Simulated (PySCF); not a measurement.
# C3N3Ni: ligand-field states, part 2 of 2

PySCF 2.14.0. Atoms count from 0. Earlier steps stand in the parts before.

## Step 5: Ligand-field states: state-averaged CASSCF (pyramidal angle at 105°)

Job settings and geometry (Å):

```
{"job": {"kind": "lf", "basis": {"metal": "x2c-TZVPall", "ligand": "x2c-SVPall"}, "nevpt": true, "reuse": true}, "charge": 0, "metal": "Ni", "open_shell": "d7"}
Ni     0.000000     0.000000     0.000000
C      1.719348     0.000000    -0.460698
N      2.844652     0.000000    -0.762222
C     -0.859674     1.488999    -0.460698
N     -1.422326     2.463541    -0.762222
C     -0.859674    -1.488999    -0.460698
N     -1.422326    -2.463541    -0.762222
```

Method: state-averaged CASSCF of the metal d shell, SC-NEVPT2 on the averaged canonical orbitals, state-interaction spin-orbit coupling.

The log of the run:

```text
basis functions 132, electrons 67, active (7e, 5o)
start from the orbitals of the previous structure
stage 1: DIIS on the effective Fock matrix, level shift 0.30
cycle   1  E = -1791.6415735392  dE = -1.792e+03  max|g| = 2.910e+00
cycle   2  E = -1795.2124368742  dE = -3.571e+00  max|g| = 6.802e-01
cycle   3  E = -1795.0777291851  dE =  1.347e-01  max|g| = 3.466e-01
cycle   4  E = -1795.1242974604  dE = -4.657e-02  max|g| = 2.808e-01
cycle   5  E = -1795.3362664912  dE = -2.120e-01  max|g| = 1.085e-01
cycle   6  E = -1795.5147886007  dE = -1.785e-01  max|g| = 1.156e-01
cycle   7  E = -1795.5862422798  dE = -7.145e-02  max|g| = 8.356e-02
cycle   8  E = -1795.5420907910  dE =  4.415e-02  max|g| = 9.781e-02
cycle   9  E = -1795.4651330742  dE =  7.696e-02  max|g| = 1.400e-01
cycle  10  E = -1795.3349483299  dE =  1.302e-01  max|g| = 2.249e-01
cycle  11  E = -1795.1223625360  dE =  2.126e-01  max|g| = 3.913e-01
cycle  12  E = -1794.8277644326  dE =  2.946e-01  max|g| = 5.839e-01
cycle  13  E = -1794.6771325217  dE =  1.506e-01  max|g| = 6.610e-01
cycle  14  E = -1794.5782182093  dE =  9.891e-02  max|g| = 7.074e-01
cycle  15  E = -1794.4831058585  dE =  9.511e-02  max|g| = 7.566e-01
stage 2: quasi-Newton rotations from the point of smallest gradient
cycle  17  E = -1795.6002959857  dE = -1.405e-02  max|g| = 9.923e-02
cycle  18  E = -1795.6130308796  dE = -1.273e-02  max|g| = 4.711e-02
cycle  19  E = -1795.6165066173  dE = -3.476e-03  max|g| = 3.440e-02
cycle  20  E = -1795.6176556448  dE = -1.149e-03  max|g| = 1.009e-02
cycle  21  E = -1795.6177307076  dE = -7.506e-05  max|g| = 4.546e-03
cycle  22  E = -1795.6177586507  dE = -2.794e-05  max|g| = 5.405e-04
cycle  23  E = -1795.6177602190  dE = -1.568e-06  max|g| = 3.074e-04
cycle  24  E = -1795.6177606401  dE = -4.211e-07  max|g| = 1.083e-04
cycle  25  E = -1795.6177607042  dE = -6.417e-08  max|g| = 5.293e-05
cycle  26  E = -1795.6177607270  dE = -2.273e-08  max|g| = 2.592e-05
cycle  27  E = -1795.6177607308  dE = -3.797e-09  max|g| = 1.428e-05
cycle  28  E = -1795.6177607322  dE = -1.399e-09  max|g| = 4.701e-06
converged average energy = -1795.6177607322

 mult deg   label        CASSCF/cm-1   NEVPT2/cm-1
   2   2   2E                  0.0           0.0
   4   1   4A2            -14110.1        1146.8
   4   2   4E             -10661.2        4936.8
   2   2   2E               2353.3       14790.8
   2   2   2E               6254.9       16752.0
   2   1   2A1              4334.0       17619.0
   2   1   2A2              4969.3       17945.1
   2   1   2A2              8854.6       20506.1
   4   2   4E              -3120.3       20584.2
   2   1   2A1              8436.6       22871.4
   2   2   2E               8781.0       22976.6
   4   1   4A1             -1590.9       22995.7
   4   1   4A2              1512.7       27256.7
   4   2   4E               9314.3       29278.6
   2   2   2E              14049.8       32474.2
   2   2   2E              18550.2       33435.7
   2   1   2A1             17072.1       39195.7
   2   2   2E              20253.4       41132.1
   2   1   2A2             20204.3       41689.7
   2   2   2E              19926.1       42414.6
   2   2   2E              25452.8       43909.2
   2   1   2A1             22718.5       44506.1
   2   1   2A1             30946.1       45269.6
   2   2   2E              23359.7       45933.8
   2   1   2A2             29827.4       46817.5
   2   1   2A2             25602.4       48156.6
   4   1   4A2             23244.2       50306.6
   2   2   2E              38814.6       59111.7
   2   2   2E              40972.4       63411.0
   2   1   2A2             42623.5       66712.2
   2   2   2E              56445.3       71871.6
   2   2   2E              65543.0       82288.1
   2   1   2A1             69794.0       84938.0

spin-orbit levels / cm-1
      0.00  x2  2E 0.95 4A2 0.04
    224.92  x2  2E 0.97
   1217.32  x2  4A2 0.95 4E 0.04
   1339.15  x2  4A2 0.94 2E 0.03
   5120.52  x2  4E 0.99
   5237.93  x2  4E 0.99
   5247.33  x2  4E 0.96
   5406.60  x2  4E 0.95 4A2 0.04
  14802.61  x2  2E 0.91 2E 0.08
  14901.51  x2  2E 0.94
  16990.78  x2  2E 0.91 2E 0.08
  17005.41  x2  2E 0.88 2A1 0.08
  17842.69  x2  2A1 0.79 2A2 0.10 2E 0.06
  18165.71  x2  2A2 0.82 4E 0.06 2A1 0.05
  20479.85  x2  2A2 0.49 4E 0.46
  20721.16  x2  4E 0.92 2A1 0.04
  20827.61  x2  2A2 0.47 4E 0.46
  20874.36  x2  4E 0.95
  21185.14  x2  4E 0.98
  22812.25  x2  2A1 0.49 2E 0.47
  23161.44  x2  4A1 0.77 2E 0.17
  23326.47  x2  4A1 0.96
  23351.51  x2  2E 0.79 4A1 0.19
  23551.12  x2  2E 0.50 2A1 0.46
  27618.55  x2  4A2 0.97
  27638.39  x2  4A2 0.96
  29292.98  x2  4E 1.00
  29430.74  x2  4E 0.99
  29590.66  x2  4E 0.99
  29785.43  x2  4E 0.99
```

Run time: 6.7 s. Hardware: 1 thread of Arm Neoverse V2, shared host; peak memory 0.28 GiB.

Warnings kept with the result: strongly covalent, metal-shell active space is small for this complex.

In short:

| quantity | value |
| --- | --- |
| spin-orbit constant ζ | 608 cm⁻¹ |

Powder susceptibility:

| T (K) | χT (cm³ K/mol) | μ(eff) |
| --- | --- | --- |
| 2 | 0.007 | 0.24 |
| 20 | 0.042 | 0.58 |
| 100 | 0.204 | 1.28 |
| 300 | 0.453 | 1.90 |

## Step 6: Ligand-field states: state-averaged CASSCF (pyramidal angle at 110°)

Job settings and geometry (Å):

```
{"job": {"kind": "lf", "basis": {"metal": "x2c-TZVPall", "ligand": "x2c-SVPall"}, "nevpt": true, "reuse": true}, "charge": 0, "metal": "Ni", "open_shell": "d7"}
Ni     0.000000     0.000000     0.000000
C      1.672653     0.000000    -0.608796
N      2.767395     0.000000    -1.007249
C     -0.836326     1.448560    -0.608796
N     -1.383697     2.396634    -1.007249
C     -0.836326    -1.448560    -0.608796
N     -1.383697    -2.396634    -1.007249
```

Level: state-averaged CASSCF of the metal d shell, SC-NEVPT2 on the averaged canonical orbitals, state-interaction spin-orbit coupling.

The log of the run:

```text
basis functions 132, electrons 67, active (7e, 5o)
start from the orbitals of the previous structure
stage 1: DIIS on the effective Fock matrix, level shift 0.30
cycle   1  E = -1791.5235764935  dE = -1.792e+03  max|g| = 3.093e+00
cycle   2  E = -1795.1942446368  dE = -3.671e+00  max|g| = 7.315e-01
cycle   3  E = -1794.9364560157  dE =  2.578e-01  max|g| = 4.326e-01
cycle   4  E = -1795.5034631153  dE = -5.670e-01  max|g| = 1.020e-01
cycle   5  E = -1795.5666536591  dE = -6.319e-02  max|g| = 1.192e-01
cycle   6  E = -1795.5847557456  dE = -1.810e-02  max|g| = 1.011e-01
cycle   7  E = -1795.5498658520  dE =  3.489e-02  max|g| = 7.067e-02
cycle   8  E = -1795.4193580587  dE =  1.305e-01  max|g| = 1.903e-01
cycle   9  E = -1795.0265911416  dE =  3.928e-01  max|g| = 5.541e-01
cycle  10  E = -1794.6058320558  dE =  4.208e-01  max|g| = 8.789e-01
cycle  11  E = -1794.3234608684  dE =  2.824e-01  max|g| = 1.030e+00
cycle  12  E = -1794.1663302890  dE =  1.571e-01  max|g| = 1.088e+00
cycle  13  E = -1794.0792690080  dE =  8.706e-02  max|g| = 1.101e+00
cycle  14  E = -1794.1083625578  dE = -2.909e-02  max|g| = 9.652e-01
cycle  15  E = -1794.1417082034  dE = -3.335e-02  max|g| = 9.546e-01
stage 2: quasi-Newton rotations from the point of smallest gradient
cycle  17  E = -1795.5964355845  dE = -4.657e-02  max|g| = 6.624e-02
cycle  19  E = -1795.6020747078  dE = -5.639e-03  max|g| = 4.399e-02
cycle  20  E = -1795.6052684365  dE = -3.194e-03  max|g| = 9.339e-03
cycle  21  E = -1795.6056953495  dE = -4.269e-04  max|g| = 6.181e-03
cycle  22  E = -1795.6057373751  dE = -4.203e-05  max|g| = 1.763e-03
cycle  23  E = -1795.6057508796  dE = -1.350e-05  max|g| = 1.795e-03
cycle  24  E = -1795.6057540780  dE = -3.198e-06  max|g| = 8.325e-04
cycle  25  E = -1795.6057555003  dE = -1.422e-06  max|g| = 3.278e-04
cycle  26  E = -1795.6057557190  dE = -2.187e-07  max|g| = 2.261e-04
cycle  27  E = -1795.6057557704  dE = -5.143e-08  max|g| = 7.697e-05
cycle  28  E = -1795.6057557840  dE = -1.358e-08  max|g| = 5.740e-05
cycle  29  E = -1795.6057557866  dE = -2.631e-09  max|g| = 8.421e-06
converged average energy = -1795.6057557866

 mult deg   label        CASSCF/cm-1   NEVPT2/cm-1
   2   2   2E                  0.0           0.0
   4   1   4A2            -12071.3        6574.5
   4   2   4E              -9058.2        9646.3
   2   2   2E               4141.9       19852.7
   2   2   2E               7263.4       21720.6
   2   1   2A1              5551.0       21732.7
   2   1   2A2              6142.0       22451.2
   2   1   2A2             10243.4       25211.6
   2   2   2E               9918.9       26639.1
   4   2   4E              -1077.9       27052.0
   4   1   4A1               703.7       29503.1
   2   1   2A1             11292.6       30260.6
   4   2   4E              11746.5       36086.2
   4   1   4A2              6193.9       36301.8
   2   2   2E              20707.6       39110.5
   2   2   2E              17114.6       42173.7
   2   1   2A1             18561.7       45097.3
   2   2   2E              22116.5       46528.2
   2   1   2A2             21993.4       47424.2
   2   2   2E              23022.1       48735.4
   2   1   2A1             32247.3       49754.0
   2   2   2E              28675.2       50975.5
   2   1   2A1             25751.9       51704.6
   2   2   2E              26584.9       53081.6
   2   1   2A2             32140.3       54065.1
   4   1   4A2             23897.9       54869.1
   2   1   2A2             29592.8       55908.8
   2   2   2E              42152.1       67232.1
   2   2   2E              40662.5       67998.9
   2   1   2A2             43747.1       71911.2
   2   2   2E              58214.0       77331.8
   2   2   2E              67302.0       87854.3
   2   1   2A1             70844.1       89948.2

spin-orbit levels / cm-1
      0.00  x2  2E 0.99
    164.23  x2  2E 0.99
   6536.31  x2  4A2 0.95 4E 0.05
   6635.71  x2  4A2 0.97
   9745.67  x2  4E 1.00
   9849.83  x2  4E 0.99
   9897.03  x2  4E 0.97
   9946.18  x2  4E 0.94 4A2 0.05
  19786.16  x2  2E 0.92 2E 0.07
  19856.22  x2  2E 0.92 2A1 0.04
  21687.42  x2  2A1 0.50 2E 0.43 2E 0.05
  21858.57  x2  2E 0.93 2E 0.07
  22115.28  x2  2E 0.45 2A1 0.43 2A2 0.11
  22677.75  x2  2A2 0.85 2E 0.11
  25299.21  x2  2A2 0.97
  26521.32  x2  2E 0.71 4E 0.27
  26543.20  x2  2E 0.76 4E 0.23
  27092.46  x2  4E 0.96
  27393.37  x2  4E 0.84 2E 0.13
  27446.60  x2  4E 0.85 2E 0.14
  27484.95  x2  4E 0.75 2E 0.23
  29662.39  x2  4A1 0.97
  29736.69  x2  4A1 0.97
  30460.48  x2  2A1 0.97
  36003.22  x2  4E 1.00
  36144.90  x2  4E 0.96 4A2 0.04
  36293.27  x2  4E 0.90 4A2 0.09
  36473.31  x2  4E 0.83 4A2 0.16
  36510.97  x2  4A2 0.93 4E 0.03
  36580.42  x2  4A2 0.73 4E 0.26
```

Wall time 6.8 s (1 thread of Arm Neoverse V2, shared host); peak memory 0.28 GiB.

Warnings kept with the result: strongly covalent, metal-shell active space is small for this complex.

Key values:

```
             quantity     value
spin-orbit constant ζ  606 cm⁻¹
```

Powder susceptibility:

```
T (K)  χT (cm³ K/mol)  μ(eff)
    2           0.021    0.41
   20           0.064    0.72
  100           0.247    1.41
  300           0.414    1.82
```

## Step 7: Ligand field across the series

From the NEVPT2 states (cm⁻¹; the spread is that of the fitted one-electron ligand-field levels):

```csv
step,setting,ground state,next state,orbital spread,Racah B,ζ,"μ(eff), 300 K"
2,as given,4A2',4E'' at 4205,18730,1146,611,4.55
3,pyramidal angle at 95,4A2,4E at 4228,18694,1146,611,4.53
4,pyramidal angle at 100,4A2,4E at 4160,18718,1142,610,4.50
5,pyramidal angle at 105,2E,4A2 at 1147,19526,1121,608,1.90
6,pyramidal angle at 110,2E,4A2 at 6574,20943,1110,606,1.82
```

## Step 8: What came out

This closing draws on all 2 parts.

```
                                                         quantity       value
            spin-orbit constant ζ (step 2, state-averaged CASSCF)    611 cm⁻¹
ground multiplicity, μ(eff) at 300 K (step 2, 3 donors at 1.78 Å)  4, 4.55 μB
ground multiplicity, μ(eff) at 300 K (step 3, 3 donors at 1.78 Å)  4, 4.53 μB
ground multiplicity, μ(eff) at 300 K (step 4, 3 donors at 1.78 Å)  4, 4.50 μB
ground multiplicity, μ(eff) at 300 K (step 5, 3 donors at 1.78 Å)  2, 1.90 μB
ground multiplicity, μ(eff) at 300 K (step 6, 3 donors at 1.78 Å)  2, 1.82 μB
```

**Reading.** In step 2, χT goes from 1.61 at 2 K to 2.58 cm³ K/mol at 300 K, as higher levels fill or mix in. In step 5 the ground spin is not settled: NEVPT2 puts multiplicity 2 lowest, 1147 cm⁻¹ below multiplicity 4, and CASSCF favours 4. In step 6 the ground spin is not settled: NEVPT2 puts multiplicity 2 lowest, 6574 cm⁻¹ below multiplicity 4, and CASSCF favours 4. The spread of the ligand-field levels runs from 18694 cm⁻¹ (pyramidal angle at 95) to 20943 cm⁻¹ (pyramidal angle at 110); μ(eff) at 300 K: 1.82 to 4.55 μB; the ground multiplicity changes (4, 2). The bonding is strongly covalent, and an active space of the metal's shell alone is small for it, so these values are rough.
